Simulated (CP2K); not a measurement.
# GFN1-xTB run of ZnBNHCl (SMILES Cl[B]1[NH][Zn]1), part 2 of 2

CP2K 2026.2. The steps go on from the part before.

## Step 3: The doublet anion at the same level

Input file molecule.xyz:

```xyz
5

Cl     0.619400    -1.314800     1.934900
B     -0.065100    -0.363700     0.449200
N     -0.160300     0.908100    -0.399000
Zn    -1.196500    -0.416200    -1.325100
H      0.852300     1.112900    -0.701400
```

Input file mol.inp:

```
&GLOBAL
  PROJECT_NAME mol
  RUN_TYPE ENERGY
  PRINT_LEVEL MEDIUM
&END GLOBAL
&FORCE_EVAL
  METHOD QS
  &DFT
    CHARGE -1
    MULTIPLICITY 2
    UKS T
    # Quickstep
    &QS
      METHOD XTB
      EPS_DEFAULT 1.0E-10
      &XTB
        GFN_TYPE TBLITE
        &TBLITE
          METHOD GFN1
        &END TBLITE
        CHECK_ATOMIC_CHARGES F
      &END XTB
    &END QS
    &POISSON
      PERIODIC NONE
      POISSON_SOLVER ANALYTIC
    &END POISSON
    &SCF
      SCF_GUESS ATOMIC
      EPS_SCF 1.0E-06
      MAX_SCF 150
      ADDED_MOS 2
      &DIAGONALIZATION
        ALGORITHM STANDARD
      &END DIAGONALIZATION
      &MIXING
        METHOD DIRECT_P_MIXING
        ALPHA 0.4
      &END MIXING
      &SMEAR ON
        METHOD FERMI_DIRAC
        ELECTRONIC_TEMPERATURE [K] 300
      &END SMEAR
    &END SCF
    # extra output
    &PRINT
      &MOMENTS
        PERIODIC F
        REFERENCE COM
        MAX_MOMENT 1
      &END MOMENTS
      &MO ON
        ENERGIES T
        OCCUPATION_NUMBERS T
        NDIGITS 6
        &EACH
          QS_SCF 0
        &END EACH
        ADD_LAST NUMERIC
      &END MO
      &HIRSHFELD OFF
      &END HIRSHFELD
    &END PRINT
  &END DFT
  &SUBSYS
    &CELL
      ABC [angstrom] 10 10.4 11.3
      PERIODIC NONE
    &END CELL
    &TOPOLOGY
      COORD_FILE_NAME molecule.xyz
      COORD_FILE_FORMAT XYZ
      &CENTER_COORDINATES
      &END CENTER_COORDINATES
    &END TOPOLOGY
  &END SUBSYS
&END FORCE_EVAL
```

On the command line:

```
OMP_NUM_THREADS=1 cp2k.psmp -i mol.inp > mol.out 2>&1
```

What it wrote:

```text
CP2K| version string:                                       CP2K version 2026.2
 CP2K| Input file name                                                   mol.inp

 GLOBAL| Basis set file name                                           BASIS_SET
 GLOBAL| Potential file name                                           POTENTIAL
 GLOBAL| Coordinate file name                                       molecule.xyz
 GLOBAL| Method name                                                        CP2K
 GLOBAL| Project name                                                        mol
 GLOBAL| Run type                                                         ENERGY
 GLOBAL| FFT library                                                       FFTW3
 GLOBAL| Diagonalization library                                       ScaLAPACK
 GLOBAL| Global print level                                               MEDIUM
 GLOBAL| Total number of message passing processes                             1
 GLOBAL| Number of threads for this process                                    1
 GLOBAL| CPU model name                          Intel(R) Xeon(R) Platinum 8488C

 CELL| Volume [angstrom^3]:                                          1175.200000
 CELL| Vector a [angstrom]:      10.000     0.000     0.000   |a| =    10.000000
 CELL| Vector b [angstrom]:       0.000    10.400     0.000   |b| =    10.400000
 CELL| Vector c [angstrom]:       0.000     0.000    11.300   |c| =    11.300000
 CELL| Angle (b,c), alpha [degree]:                                    90.000000
 CELL| Angle (a,c), beta  [degree]:                                    90.000000
 CELL| Angle (a,b), gamma [degree]:                                    90.000000
 CELL| Numerically orthorhombic:                                             YES
 CELL| Periodicity                                                          NONE

 GENERATE|  Preliminary Number of Bonds generated:                             0
 GENERATE|  Achieved consistency in connectivity generation.

                  #####   #####        #     #   #     #       #
                 #     # #     #      #    ##### #     #   # #####  ####
                 #     # #           #       #   ###   #       #   #    #
                 #     #  #####     #        #   #  #  #   #   #   ######
                 #   # #       #   #         #   #   # #   #   #   #
                 #    #  #     #  #          #   #  #  # # #   #    #   #
                  #### #  #####  #           #   ###   ##  #   #     ###

                                   GFN1-xTB
                                 Version 0.0

 xTB| Parameter file                                             xTB1_parameters
 xTB| Basis expansion STO-NG                                                   6
 xTB| Basis expansion STO-NG for Hydrogen                                      4
 xTB| Repulsive pair potential accuracy                               0.1000E-09
 xTB| Repulsive enhancement factor                                      0.000000
 xTB| Halogen interaction potential                                            T
 xTB| Halogen interaction potential cutoff radius                         20.000
 xTB| Nonbonded interactions                                                   F
 xTB| vdW potential type:                                              DFTD3(BJ)
 xTB| D3 Dispersion: Parameter                                         dftd3.dat
 xTB| Huckel constants ks kp kd                        1.850     2.250     2.000
 xTB| Huckel constants ksp k2sh                                  2.080     2.850
 xTB| Mataga-Nishimoto exponent                                            2.000
 xTB| Repulsion potential exponent                                         1.500
 xTB| Coordination number scaling kcn(s) kcn(p) kc     0.006    -0.003    -0.005
 xTB| Electronegativity scaling                                           -0.007
 xTB| Halogen potential scaling kxr kx2                          1.300     0.440
 xTB| SCC mixer:                                                       AUTO
 xTB| tblite accuracy:                                                 1.000E+00
 xTB| tblite SCC mixer damping:                                            0.400
 xTB| tblite SCC mixer iterations:                                           250
 xTB| tblite SCC mixer memory:                                               250
 xTB| tblite SCC mixer solver:                                         GVD
 xTB| tblite SCC mixer omega0:                                         1.000E-02
 xTB| tblite SCC mixer min weight:                                     1.000E+00
 xTB| tblite SCC mixer max weight:                                     1.000E+05
 xTB| tblite SCC mixer weight factor:                                  1.000E-02

 ATOMIC KIND INFORMATION

  1. Atomic kind: Cl                                    Number of atoms:       1

     Orbital Basis Set                                                 Cl_STO-6G

       Number of orbital shell sets:                                           3
       Number of orbital shells:                                               3
       Number of primitive Cartesian functions:                               16
       Number of Cartesian basis functions:                                   10
       Number of spherical basis functions:                                    9
       Norm type:                                                              3

     AE Potential information for                                       Chlorine
       Gaussian exponent of the core charge distribution:               2.040608
       Electronic configuration (s p d ...):                       2   5   0   0

[... 130 lines left out ...]
 Number of electrons:                                                          9
 Number of occupied orbitals:                                                  9
 Number of molecular orbitals:                                                11

 Number of orbital functions:                                                 23
 Number of independent orbital functions:                                     23

 SCF WAVEFUNCTION OPTIMIZATION

  Step     Update method      Time    Convergence         Total energy    Change
  ------------------------------------------------------------------------------
     1 TBLite/Diag 0.40E+00    0.0     0.71243568        -9.0043701574 -9.00E+00
     2 TBLite/Diag 0.40E+00    0.0     0.76228523       -10.0300886345 -1.03E+00
     3 TBLite/Diag 0.40E+00    0.0     0.11483399       -10.2288910967 -1.99E-01
     4 TBLite/Diag 0.40E+00    0.0     0.01640364       -10.2034977649  2.54E-02
     5 TBLite/Diag 0.40E+00    0.0     0.11825526       -10.3308807536 -1.27E-01
     6 TBLite/Diag 0.40E+00    0.0     0.01932844       -10.3355420666 -4.66E-03
     7 TBLite/Diag 0.40E+00    0.0     0.05188210       -10.3381186680 -2.58E-03
     8 TBLite/Diag 0.40E+00    0.0     0.00170750       -10.3380363465  8.23E-05
     9 TBLite/Diag 0.40E+00    0.0     0.02414197       -10.3388898303 -8.53E-04
    10 TBLite/Diag 0.40E+00    0.0     0.01252463       -10.3390473034 -1.57E-04
    11 TBLite/Diag 0.40E+00    0.0     0.00440617       -10.3391105339 -6.32E-05
    12 TBLite/Diag 0.40E+00    0.0     0.00223691       -10.3390992455  1.13E-05
    13 TBLite/Diag 0.40E+00    0.0     0.00114212       -10.3391094302 -1.02E-05
    14 TBLite/Diag 0.40E+00    0.0     0.00075681       -10.3391109704 -1.54E-06
    15 TBLite/Diag 0.40E+00    0.0     0.00004356       -10.3391109901 -1.98E-08
    16 TBLite/Diag 0.40E+00    0.0     0.00007164       -10.3391110007 -1.06E-08
    17 TBLite/Diag 0.40E+00    0.0     0.00001213       -10.3391110014 -6.88E-10
    18 TBLite/Diag 0.40E+00    0.0     0.00000091       -10.3391110014 -6.55E-12

  *** SCF run converged in    18 steps ***

  Core Hamiltonian energy:                                    -10.47956322222044
  Repulsive potential energy:                                   0.03274320398826
  Electrostatic energy:                                         0.11406816975454
  Self-consistent dispersion energy:                            0.00000000000000
  Non-self consistent dispersion energy:                       -0.00153617005399
  Correction for halogen bonding:                               0.00000000000000
  Electronic entropic energy:                                  -0.00000394549415
  Fermi energy:                                                -0.12188266019968

  Total energy:                                               -10.33911100143525
  Total energy (extrapolated to T->0):                        -10.33910902868817

 MULLIKEN POPULATION ANALYSIS

 # Atom  Element  Kind  Atomic population (alpha,beta)   Net charge  Spin moment
      1   Cl         1           3.756159     3.675310    -0.431469     0.080849
      2   B          2           1.651428     1.032926     0.315646     0.618502
      3   N          3           2.776073     2.764135    -0.540208     0.011938
      4   Zn         4           1.390389     1.105423    -0.495812     0.284965
      5   H          5           0.425731     0.422427     0.151842     0.003304
 # Total charge and spin         9.999780     9.000220    -1.000000

 TB_DIPOLE| Dipole type                                             non-periodic
 TB_DIPOLE| Ref. Point [Bohr]       8.90316694       9.06373496       9.81019091
 TB_DIPOLE| Moment [a.u.]           0.11470952      -0.31625209      -0.15267336
 TB_DIPOLE| Moment [Debye]          0.29156250      -0.80383257      -0.38805693
 TB_DIPOLE| Derivative [a.u.]       0.00000000       0.00000000       0.00000000

 MO| ALPHA EIGENVALUES AND OCCUPATION NUMBERS
 MO|
 MO|  Index      Eigenvalue [a.u.]        Eigenvalue [eV]             Occupation
 MO|      1              -0.723509             -19.687671               1.000000
 MO|      2              -0.513465             -13.972093               1.000000
 MO|      3              -0.385205             -10.481951               1.000000
[... 19 lines of this table left out ...]
 MO|     23               0.564003              15.347304               0.000000
 MO| Sum:                                                               9.999780
 MO| E(Fermi):           -0.121883 a.u.         -3.316596 eV

 MO| BETA EIGENVALUES AND OCCUPATION NUMBERS
 MO|
 MO|  Index      Eigenvalue [a.u.]        Eigenvalue [eV]             Occupation
 MO|      1              -0.720165             -19.596676               1.000000
 MO|      2              -0.509668             -13.868763               1.000000
 MO|      3              -0.373781             -10.171097               1.000000
[... 7 lines of this table left out ...]
 MO|     11              -0.065601              -1.785081               0.000000
 MO| Sum:                                                               9.000220
 MO| E(Fermi):           -0.121883 a.u.         -3.316596 eV

 ENERGY| Total FORCE_EVAL ( QS ) energy [hartree]            -10.339111001435246

 MEMORY| Estimated peak process memory [MiB]                                 192

 -------------------------------------------------------------------------------
 ----                             MULTIGRID INFO                            ----
 -------------------------------------------------------------------------------
 total grid count     :          4032              cutoff [a.u.]            1.00

 -------------------------------------------------------------------------------
 -                                                                             -
 -                                T I M I N G                                  -
 -                                                                             -
 -------------------------------------------------------------------------------
 SUBROUTINE                       CALLS  ASD         SELF TIME        TOTAL TIME
                                MAXIMUM       AVERAGE  MAXIMUM  AVERAGE  MAXIMUM
 CP2K                                 1  1.0    0.004    0.004    0.056    0.056
 qs_energies                          1  2.0    0.000    0.000    0.045    0.045
 scf_env_do_scf                       1  3.0    0.000    0.000    0.042    0.042
 scf_env_do_scf_inner_loop           18  4.0    0.001    0.001    0.042    0.042
 qs_scf_new_mos                      18  5.0    0.000    0.000    0.037    0.037
 calculate_dm_sparse                 38  6.0    0.000    0.000    0.020    0.020
 cp_dbcsr_plus_fm_fm_t               38  7.0    0.000    0.000    0.020    0.020
 dbcsr_multiply_generic              38  8.0    0.001    0.001    0.015    0.015
 make_m2s                            76  9.0    0.001    0.001    0.009    0.009
 copy_dbcsr_to_fm                    72  6.4    0.000    0.000    0.009    0.009
 dbcsr_complete_redistribute        147  8.2    0.003    0.003    0.007    0.007
 eigensolver                         37  6.0    0.001    0.001    0.007    0.007
 qs_diis_b_step                      17  6.0    0.000    0.000    0.006    0.006
 qs_init_subsys                       1  2.0    0.002    0.002    0.005    0.005
 cp_fm_syevd                         37  7.0    0.000    0.000    0.005    0.005
 -------------------------------------------------------------------------------

 -------------------------------------------------------------------------------
```

Wall time 0.99 s (1 thread of Intel Xeon Platinum 8488C (Sapphire Rapids), shared host); peak memory 0.19 GiB.

## Step 4: Summary of results

The summary covers parts 1 to 2.

At GFN1-xTB:

| quantity | value |
| --- | --- |
| singlet ZnBNHCl: total energy | -10.12879 Eh |
| singlet ZnBNHCl: dipole moment (from atomic charges alone) | 2.06 D |
| singlet ZnBNHCl: HOMO energy | -9.05 eV |
| singlet ZnBNHCl: LUMO energy | -8.22 eV |
| singlet ZnBNHCl: HOMO–LUMO gap | 0.83 eV |
| doublet anion: total energy | -10.33911 Eh |
| doublet anion: HOMO energy (highest over α and β) | -3.53 eV |
| doublet anion: LUMO energy (lowest over α and β) | -3.10 eV |
| vertical electron affinity (to the doublet anion) | 5.723 eV |

In words: At fixed nuclei the extra electron is bound by 5.72 eV (132 kcal/mol). A minimal valence basis can't be trusted even for the sign of an electron affinity. xTB total energies overstate such differences by several eV unless an empirical shift is taken off; none is applied here. The dipole (singlet ZnBNHCl) comes from point charges on the atoms alone, without atomic dipoles, so it is partial.
